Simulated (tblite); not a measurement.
# C16H21B (SMILES C=C(C)[C@]12C[C@](B3/C=C\C=C/[C@H](C)/C=C\3)(C1)C2): GFN2-xTB (ALPB octanol)

Aim: the energy change on altering one bond length of C16H21B at GFN2-xTB (ALPB octanol), from 2 runs. The job is set up through an ASE script.

The results are computed with tblite 0.8.0.

6 further runs of the same task are left out: 1 that didn't finish, 5 set aside as unsound or not needed.

## Step 1: The molecule

C16H21B has 38 atoms, charge 0, and is taken as a singlet. As SMILES, `C=C(C)[C@]12C[C@](B3/C=C\C=C/[C@H](C)/C=C\3)(C1)C2`. Geometry: relaxed at GFN2-xTB. This is one conformer, not always the lowest.

Some bond lengths: C1–C2 1.325 Å, C2–C3 1.499 Å, C2–C4 1.482 Å, C4–C5 1.536 Å, C5–C6 1.559 Å, C6–B7 1.573 Å, B7–C8 1.543 Å, C8–C9 1.352 Å, C9–C10 1.440 Å, C10–C11 1.337 Å, C11–C12 1.495 Å, C12–C13 1.524 Å, C12–C14 1.500 Å, B7–C15 1.544 Å, C14–C15 1.337 Å, C4–C16 1.541 Å. Some angles: C1–C2–C3 123.2°, C1–C2–C4 121.7°, C3–C2–C4 115.2°, C2–C4–C5 127.8°, C2–C4–C16 127.1°, C2–C4–C17 127.0°, C5–C4–C16 87.1°, C5–C4–C17 87.2°, C16–C4–C17 87.0°, C4–C5–C6 75.2°.

## Step 2: Energy and forces at GFN2-xTB (ALPB octanol)

Input file input.xyz:

```xyz
38

C     -4.711680     1.110210     1.119660
C     -4.180470     0.389820     0.143100
C     -4.995290    -0.249510    -0.940570
C     -2.719050     0.162210     0.050360
C     -1.630680     0.626130     1.029550
C     -0.860240    -0.137100    -0.089750
B      0.698870    -0.344350    -0.130220
C      1.245310    -1.484830     0.753850
C      2.401020    -2.184720     0.694590
C      3.594160    -1.921060    -0.066810
C      4.170890    -0.733200    -0.278750
C      3.630040     0.569390     0.217500
C      4.729670     1.578290     0.526610
C      2.759740     0.988800    -0.930020
C      1.497920     0.574320    -1.079440
C     -1.991250    -1.195880     0.006480
C     -1.779530     0.610900    -1.087770
H     -4.102390     1.557220     1.886520
H     -5.773080     1.280820     1.189730
H     -4.672850     0.115380    -1.915180
H     -4.853520    -1.329820    -0.925940
H     -6.052490    -0.031260    -0.814410
H     -1.445360     1.696720     1.093350
H     -1.628950     0.170760     2.018030
H      0.515210    -1.912810     1.437540
H      2.463750    -3.109960     1.264280
H      4.112270    -2.807350    -0.416610
H      5.087440    -0.679860    -0.851590
H      3.010890     0.393770     1.101200
H      5.346850     1.757990    -0.351910
H      5.368280     1.208960     1.326180
H      4.294420     2.524070     0.841760
H      3.238190     1.626750    -1.664690
H      0.965410     0.965110    -1.941130
H     -2.036670    -1.797320     0.912650
H     -2.145300    -1.814100    -0.876340
H     -1.627850     1.683810    -1.192120
H     -1.923730     0.141670    -2.059690
```

Input file run.py:

```python
# GFN2-xTB energy and gradient with ASE
import json
import numpy as np
from ase.io import read
from tblite.ase import TBLite
from ase.units import Debye

atoms = read("input.xyz")
start = atoms.get_positions()

atoms.calc = TBLite(
    method="GFN2-xTB",
    multiplicity=1,
    accuracy=0.01,
    solvation=("alpb", "octanol"),
)
print(f"Energy: {atoms.get_potential_energy():.6f} eV")
print(f"Dipole: {np.linalg.norm(atoms.get_dipole_moment()) / Debye:.4f} D")
for a, q in zip(atoms, atoms.get_charges()):
    print(f"{a.symbol}{a.index + 1} {q:+.4f}")
print("Forces (eV/angstrom):")
for a, F in zip(atoms, atoms.get_forces()):
    print(f"{a.symbol:<2} {F[0]:11.6f} {F[1]:11.6f} {F[2]:11.6f}")
json.dump(dict(energy=atoms.get_potential_energy(), forces=atoms.get_forces().tolist(), dipole=atoms.get_dipole_moment().tolist(), charges=atoms.get_charges().tolist(),
               symbols=atoms.get_chemical_symbols(), start=start.tolist(), final=atoms.positions.tolist()), open("results.json", "w"))
```

On the command line:

```sh
$ python run.py
```

The program printed:

```text
------------------------------------------------------------
  cycle        total energy    energy error   density error
------------------------------------------------------------
      1     -45.98314230222  -4.6743101E+01   1.6019075E-01
      2     -46.04256110524  -5.9418803E-02   9.9849448E-02
      3     -46.01609736103   2.6463744E-02   4.0842661E-02
      4     -46.05733586905  -4.1238508E-02   1.0146978E-02
      5     -46.05943663275  -2.1007637E-03   4.4383242E-03
      6     -46.05937709261   5.9540135E-05   2.5033413E-03
      7     -46.05951335199  -1.3625938E-04   5.5255069E-04
      8     -46.05951688369  -3.5317029E-06   2.1733433E-04
      9     -46.05951750129  -6.1760192E-07   1.1373465E-04
     10     -46.05951790127  -3.9997627E-07   6.3275076E-05
     11     -46.05951793979  -3.8523318E-08   1.9040306E-05
     12     -46.05951795212  -1.2327732E-08   8.3515491E-06
     13     -46.05951795294  -8.1752205E-10   5.2895973E-06
     14     -46.05951795348  -5.4561156E-10   1.1453188E-06
     15     -46.05951795351  -2.5806912E-11   3.4795740E-07
     16     -46.05951795351   2.1458391E-12   2.7468763E-07
     17     -46.05951795351  -2.2808422E-12   1.1520003E-07
------------------------------------------------------------

 total:                                   0.049 sec
Energy: -1253.343323 eV
Dipole: 2.2028 D
C1 -0.1174
C2 +0.0111
C3 -0.1164
C4 +0.0181
C5 -0.0586
C6 -0.0565
B7 +0.2233
C8 -0.1143
C9 -0.0179
C10 -0.0476
C11 -0.0270
C12 -0.0186
C13 -0.1137
C14 -0.0175
C15 -0.1229
C16 -0.0594
C17 -0.0620
H18 +0.0326
H19 +0.0295
H20 +0.0505
H21 +0.0506
H22 +0.0422
H23 +0.0178
H24 +0.0184
H25 +0.0250
H26 +0.0327
H27 +0.0423
H28 +0.0429
H29 +0.0574
H30 +0.0430
H31 +0.0409
H32 +0.0416
H33 +0.0344
H34 +0.0323
H35 +0.0153
H36 +0.0164
H37 +0.0159
H38 +0.0159
Forces (eV/angstrom):
C    -0.022076    0.025264    0.038261
C    -0.003211   -0.018752   -0.032604
C    -0.026826   -0.017903   -0.026123
C     0.012546   -0.001748    0.004525
C     0.010781    0.007202    0.006179
C    -0.022478    0.003079    0.010622
B     0.051763   -0.008631   -0.003381
C    -0.030549    0.012953    0.006366
C     0.027045   -0.026493    0.003724
C     0.007800   -0.030791   -0.009132
C     0.017955    0.013206   -0.024323
C    -0.004688    0.007374    0.024947
C     0.036932    0.031651    0.007346
C     0.036588    0.007977   -0.001236
C    -0.033068   -0.004034   -0.010280
C    -0.003965   -0.015972   -0.009889
C    -0.005674    0.003257   -0.013468
H    -0.000933    0.001107    0.001181
H    -0.002043   -0.001239   -0.000648
H     0.001008   -0.000383    0.010480
H     0.001926    0.013030    0.002940
H     0.003007    0.003124    0.003873
H    -0.002319    0.009777    0.001160
H    -0.004772   -0.002528    0.007128
H    -0.000965   -0.003204    0.000301
H    -0.004866    0.001839    0.000503
H    -0.004133    0.003709    0.009259
H    -0.006573   -0.002922    0.005215
H     0.002468    0.001726   -0.011543
H    -0.004870   -0.004805    0.000779
H    -0.007596   -0.003073   -0.001485
H    -0.004704   -0.002841   -0.001458
H    -0.006872   -0.003926   -0.000876
H    -0.000596    0.001519    0.001753
H    -0.001971   -0.003112    0.007859
H    -0.003174   -0.002509   -0.004390
H    -0.000119    0.009785    0.000791
H    -0.000780   -0.002714   -0.004357
```

Wall time 0.62 s (1 thread of Intel Xeon Platinum 8488C (Sapphire Rapids), shared host).

## Step 3: The distorted shape, same level

Input file molecule.xyz:

```xyz
38

C     -4.711680     1.110210     1.119660
C     -4.180470     0.389820     0.143100
C     -4.995290    -0.249510    -0.940570
C     -2.719050     0.162210     0.050360
C     -1.630680     0.626130     1.029550
C     -0.860240    -0.137100    -0.089750
B      0.698870    -0.344350    -0.130220
C      1.245310    -1.484830     0.753850
C      2.401020    -2.184720     0.694590
C      3.594160    -1.921060    -0.066810
C      4.170890    -0.733200    -0.278750
C      3.630040     0.569390     0.217500
C      4.729670     1.578290     0.526610
C      2.759740     0.988800    -0.930020
C      1.497920     0.574320    -1.079440
C     -1.991250    -1.195880     0.006480
C     -1.779530     0.610900    -1.087770
H     -4.102390     1.557220     1.886520
H     -5.773080     1.280820     1.189730
H     -4.704957     0.079046    -1.818134
H     -4.853520    -1.329820    -0.925940
H     -6.052490    -0.031260    -0.814410
H     -1.445360     1.696720     1.093350
H     -1.628950     0.170760     2.018030
H      0.515210    -1.912810     1.437540
H      2.463750    -3.109960     1.264280
H      4.112270    -2.807350    -0.416610
H      5.087440    -0.679860    -0.851590
H      3.010890     0.393770     1.101200
H      5.346850     1.757990    -0.351910
H      5.368280     1.208960     1.326180
H      4.294420     2.524070     0.841760
H      3.238190     1.626750    -1.664690
H      0.965410     0.965110    -1.941130
H     -2.036670    -1.797320     0.912650
H     -2.145300    -1.814100    -0.876340
H     -1.627850     1.683810    -1.192120
H     -1.923730     0.141670    -2.059690
```

Input file run.py:

```python
import json
import numpy as np
from ase.io import read
from tblite.ase import TBLite
from ase.units import kcal, mol as mol_
from ase.units import Debye

mol = read("molecule.xyz")
start = mol.get_positions()

mol.calc = TBLite(
    method="GFN2-xTB",
    charge=0,
    multiplicity=1,
    accuracy=0.01,
    solvation=("alpb", "octanol"),
)
print(f"E: {mol.get_potential_energy() / (kcal / mol_):.6f} kcal/mol")
print(f"Dipole: {np.linalg.norm(mol.get_dipole_moment()) / Debye:.4f} D")
print("Charges:", np.round(mol.get_charges(), 4))
print("Forces (eV/angstrom):")
for a, F in zip(mol, mol.get_forces()):
    print(f"{a.symbol:<2} {F[0]:11.6f} {F[1]:11.6f} {F[2]:11.6f}")
json.dump(dict(energy=mol.get_potential_energy(), forces=mol.get_forces().tolist(), dipole=mol.get_dipole_moment().tolist(), charges=mol.get_charges().tolist(),
               symbols=mol.get_chemical_symbols(), start=start.tolist(), final=mol.positions.tolist()), open("results.json", "w"))
```

On the command line:

```sh
$ python run.py
```

The program printed:

```text
------------------------------------------------------------
  cycle        total energy    energy error   density error
------------------------------------------------------------
      1     -45.97447427824  -4.6755954E+01   1.6025968E-01
      2     -46.03388739665  -5.9413118E-02   9.9890100E-02
      3     -46.00732839044   2.6559006E-02   4.0923949E-02
      4     -46.04872125039  -4.1392860E-02   1.0164015E-02
      5     -46.05082019692  -2.0989465E-03   4.4312767E-03
      6     -46.05076032703   5.9869891E-05   2.5035727E-03
      7     -46.05089643715  -1.3611011E-04   5.5649818E-04
      8     -46.05089997056  -3.5334169E-06   2.1896431E-04
      9     -46.05090065078  -6.8022013E-07   1.1324178E-04
     10     -46.05090106042  -4.0963422E-07   6.2928469E-05
     11     -46.05090109865  -3.8234830E-08   1.9384804E-05
     12     -46.05090111192  -1.3265328E-08   7.8250765E-06
     13     -46.05090111246  -5.4312466E-10   5.1144309E-06
     14     -46.05090111296  -4.9796256E-10   1.1095454E-06
     15     -46.05090111298  -2.6567193E-11   3.3513992E-07
     16     -46.05090111298   2.4229507E-12   2.7290381E-07
     17     -46.05090111299  -2.6432190E-12   1.0327733E-07
------------------------------------------------------------

 total:                                   0.050 sec
E: -28897.376730 kcal/mol
Dipole: 2.2346 D
Charges: [-0.1179  0.0102 -0.1271  0.0182 -0.0584 -0.0566  0.2233 -0.1143 -0.0179
 -0.0476 -0.0271 -0.0186 -0.1137 -0.0175 -0.1229 -0.0594 -0.0623  0.0312
  0.0289  0.0704  0.0484  0.0394  0.0176  0.0182  0.025   0.0326  0.0422
  0.0429  0.0574  0.0429  0.0409  0.0416  0.0344  0.0323  0.0151  0.0164
  0.0159  0.016 ]
Forces (eV/angstrom):
C    -0.005060    0.025408    0.047429
C    -0.009491   -0.019175    0.147756
C    -1.362853   -1.525704    3.884268
C     0.009086   -0.002637    0.001809
C     0.009730    0.006864    0.005570
C    -0.022103    0.002754    0.009493
B     0.051182   -0.008305   -0.002889
C    -0.030315    0.012762    0.006164
C     0.026723   -0.026297    0.003726
C     0.007826   -0.030725   -0.009219
C     0.017977    0.013121   -0.024220
C    -0.004702    0.007376    0.024701
C     0.036859    0.031589    0.007323
C     0.036154    0.007853   -0.001204
C    -0.033164   -0.003993   -0.010485
C    -0.004375   -0.016119   -0.008483
C    -0.007617    0.004664   -0.015763
H    -0.000609    0.014867   -0.003159
H    -0.000375   -0.006264    0.000978
H     1.471678    1.658660   -4.357331
H    -0.043905   -0.097706    0.142335
H    -0.090739   -0.044730    0.144295
H    -0.002601    0.009894    0.001399
H    -0.005425   -0.002192    0.007149
H    -0.001057   -0.003355    0.000566
H    -0.004863    0.001768    0.000616
H    -0.004129    0.003675    0.009234
H    -0.006564   -0.002911    0.005214
H     0.002457    0.001704   -0.011382
H    -0.004865   -0.004815    0.000755
H    -0.007575   -0.003067   -0.001446
H    -0.004703   -0.002780   -0.001413
H    -0.006895   -0.003873   -0.000875
H    -0.000318    0.001728    0.001483
H    -0.002543   -0.003173    0.006984
H    -0.002102   -0.004255   -0.004729
H     0.000372    0.009634    0.000459
H    -0.001095   -0.002247   -0.007106
```

Run time: 0.6 s. Hardware: 1 thread of Intel Xeon Platinum 8488C (Sapphire Rapids), shared host.

## Step 4: Results

At GFN2-xTB (ALPB octanol):

| quantity | value |
| --- | --- |
| first shape: total energy | -46.05952 Eh |
| first shape: dipole moment | 2.20 D |
| first shape: largest force on an atom | 0.053 eV/Å |
| distorted shape: total energy | -46.05090 Eh |
| distorted shape: dipole moment | 2.23 D |
| distorted shape: largest force on an atom | 4.889 eV/Å |
| energy change with the C3–H20 bond shortened from 1.089 to 0.981 Å | 0.234 eV |

With the C3–H20 bond shortened from 1.089 to 0.981 Å the energy rises by 0.23 eV (22.6 kJ/mol). The first shape isn't relaxed at this level, so the change isn't measured from a minimum. Mulliken charges (first shape) run from -0.12 on C15 to +0.22 on B7. Mulliken charges (distorted shape) run from -0.13 on C3 to +0.22 on B7.
